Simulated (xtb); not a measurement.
# CH2NOSn (SMILES O=C=[N][SnH2]): GFN0-xTB

Aim: the vertical doublet–quartet gap of CH2NOSn at GFN0-xTB, from 2 runs. 

Program for the calculation: xtb 6.7.1.

18 further runs of the same task are left out: 18 set aside as unsound or not needed.

### Step 1. The structure to begin with

The species is CH2NOSn (6 atoms), meant as a doublet with charge 0. SMILES: `O=C=[N][SnH2]`. The coordinates come from a PBE0-D4/def2-TZVP relaxation.

Bond lengths: O1–C2 1.169 Å, C2–N3 1.200 Å, N3–Sn4 2.028 Å, Sn4–H5 1.720 Å, Sn4–H6 1.722 Å. Angles: O1–C2–N3 177.0°, C2–N3–Sn4 143.1°, N3–Sn4–H5 103.3°, N3–Sn4–H6 104.0°, H5–Sn4–H6 112.0°.

### Step 2. Energy and gradient at GFN0-xTB

Contents of coord:

```
$coord angs
     1.5703000    -2.1298000     1.2274000  O
     1.0694000    -1.2013000     0.7247000  C
     0.6086000    -0.2173000     0.2157000  N
    -1.0685000     0.5264000    -0.6496000  Sn
    -0.4746000     1.2991000    -2.0671000  H
    -1.6631000     1.6590000     0.5026000  H
$end
```

The run is started by

```bash
$ xtb coord --json --grad --gfn 0 -u 1 | tee run.log
```

What it wrote:

```text
* xtb version 6.7.1
[...]
          :  # basis functions                  26          :
[...]
          :  # electrons                        21          :
[...]
 Zeroth order Hamiltonian       ...        0 min,  0.000 sec ( 12.091%)
[...]
         ::                     SUMMARY                     ::
         :::::::::::::::::::::::::::::::::::::::::::::::::::::
         :: total energy             -11.822186231053 Eh    ::
         :: gradient norm              0.139800055400 Eh/a0 ::
         :: HOMO-LUMO gap              5.033406494294 eV    ::
         ::.................................................::
         :: H0 energy                -11.812234374647 Eh    ::
         :: repulsion energy           0.123114498132 Eh    ::
         :: electrostat energy        -0.108457479419 Eh    ::
         :: -> Gsolv                   0.000000000000 Eh    ::
         ::    -> Gsasa                0.000000000000 Eh    ::
         ::    -> Gshift               0.000000000000 Eh    ::
         :: dispersion energy         -0.001289908554 Eh    ::
         :: short-range corr.         -0.023318966565 Eh    ::
         :: add. restraining           0.000000000000 Eh    ::
         :: total charge              -0.000000000000 e     ::
         :::::::::::::::::::::::::::::::::::::::::::::::::::::
[...]
        11        1.0000           -0.3940880             -10.7237 (HOMO)
        12                         -0.2091137              -5.6903 (LUMO)
[...]
     #   Z          covCN         q      C6AA      α(0)
     1   8 O        0.856    -0.537    24.534     6.646
     2   6 C        1.820     0.809    16.897     6.634
     3   7 N        1.735    -0.864    48.248    10.314
     4  50 Sn       2.720     0.650   365.873    37.767
     5   1 H        0.922    -0.028     3.596     2.965
     6   1 H        0.921    -0.031     3.649     2.987
[...]
     #   Z sym  total        # sym  WBO       # sym  WBO       # sym  WBO
 ---------------------------------------------------------------------------
     1   8 O    2.476 --     2 C    2.052     3 N    0.264     4 Sn   0.109
     2   6 C    3.877 --     1 O    2.052     3 N    1.786
     3   7 N    3.183 --     2 C    1.786     4 Sn   0.990     1 O    0.264
     4  50 Sn   2.756 --     3 N    0.990     5 H    0.816     6 H    0.814
                             1 O    0.109
     5   1 H    0.988 --     4 Sn   0.816
     6   1 H    0.988 --     4 Sn   0.814
 ---------------------------------------------------------------------------
[...]
          | TOTAL ENERGY              -11.822186231053 Eh   |
          | GRADIENT NORM               0.139800055400 Eh/α |
          | HOMO-LUMO GAP               5.033406494294 eV   |
           -------------------------------------------------
[...]
```

Standard error:

```text
normal termination of xtb
```

Run time: 0.039 s. Hardware: 1 thread of Intel Xeon Platinum 8488C (Sapphire Rapids), shared host.

### Step 3. The quartet, same level

Contents of start.xyz:

```xyz
6

O      1.57030    -2.12980     1.22740
C      1.06940    -1.20130     0.72470
N      0.60860    -0.21730     0.21570
Sn    -1.06850     0.52640    -0.64960
H     -0.47460     1.29910    -2.06710
H     -1.66310     1.65900     0.50260
```

The run is started by

```bash
$ xtb --uhf 3 --grad --gfn 0 -- start.xyz > out.txt 2> xtb.err
```

What it wrote, shortened:

```text
* xtb version 6.7.1
[...]
          :  # basis functions                  26          :
[...]
          :  # electrons                        21          :
[...]
 Zeroth order Hamiltonian       ...        0 min,  0.000 sec ( 12.172%)
[...]
         ::                     SUMMARY                     ::
         :::::::::::::::::::::::::::::::::::::::::::::::::::::
         :: total energy             -11.598234683346 Eh    ::
         :: gradient norm              0.144856261534 Eh/a0 ::
         :: HOMO-LUMO gap              0.383327927956 eV    ::
         ::.................................................::
         :: H0 energy                -11.588282826940 Eh    ::
         :: repulsion energy           0.123114498132 Eh    ::
         :: electrostat energy        -0.108457479419 Eh    ::
         :: -> Gsolv                   0.000000000000 Eh    ::
         ::    -> Gsasa                0.000000000000 Eh    ::
         ::    -> Gshift               0.000000000000 Eh    ::
         :: dispersion energy         -0.001289908554 Eh    ::
         :: short-range corr.         -0.023318966565 Eh    ::
         :: add. restraining           0.000000000000 Eh    ::
         :: total charge              -0.000000000000 e     ::
         :::::::::::::::::::::::::::::::::::::::::::::::::::::
[...]
        12        0.9994           -0.2091137              -5.6903 (HOMO)
        13        0.0006           -0.1950267              -5.3069 (LUMO)
[...]
     #   Z sym  total        # sym  WBO       # sym  WBO       # sym  WBO
 ---------------------------------------------------------------------------
     1   8 O    2.305 --     2 C    1.793     3 N    0.298     4 Sn   0.153
     2   6 C    3.687 --     1 O    1.793     3 N    1.669     4 Sn   0.214
     3   7 N    3.140 --     2 C    1.669     4 Sn   1.019     1 O    0.298
     4  50 Sn   3.008 --     3 N    1.019     5 H    0.813     6 H    0.809
                             2 C    0.214     1 O    0.153
     5   1 H    0.987 --     4 Sn   0.813
     6   1 H    0.986 --     4 Sn   0.809
 ---------------------------------------------------------------------------
[...]
          | TOTAL ENERGY              -11.598234683346 Eh   |
          | GRADIENT NORM               0.144856261534 Eh/α |
          | HOMO-LUMO GAP               0.383327927956 eV   |
           -------------------------------------------------
[...]
```

Standard error:

```text
normal termination of xtb
```

It took 0.039 s on 1 thread of Intel Xeon Platinum 8488C (Sapphire Rapids), shared host.

### Step 4. Results

At GFN0-xTB:

| quantity | value |
| --- | --- |
| doublet: total energy | -11.82219 Eh |
| doublet: dipole moment | 2.04 D |
| doublet: HOMO energy (partly filled) | -10.72 eV |
| doublet: LUMO energy | -5.69 eV |
| doublet: dispersion energy | -3.39 kJ/mol |
| doublet: largest force on an atom | 5.488 eV/Å |
| doublet: mean polarisability (D4 model) | 67.3 bohr³ |
| quartet: total energy | -11.59823 Eh |
| quartet: dipole moment | 6.94 D |
| quartet: HOMO energy (partly filled) | -5.69 eV |
| quartet: LUMO energy | -5.31 eV |
| quartet: dispersion energy | -3.39 kJ/mol |
| quartet: largest force on an atom | 5.172 eV/Å |
| quartet: mean polarisability (D4 model) | 67.3 bohr³ |
| vertical energy of the quartet above the doublet | 6.094 eV |

The method runs without spin polarisation, so open shells lack the exchange term that lowers high spin: such gaps come out too high and can have the wrong sign. The largest force (doublet) is 5.49 eV/Å: the shape isn't a stationary point for this species at this level. At this shape the quartet lies 6.09 eV (141 kcal/mol) above the doublet.
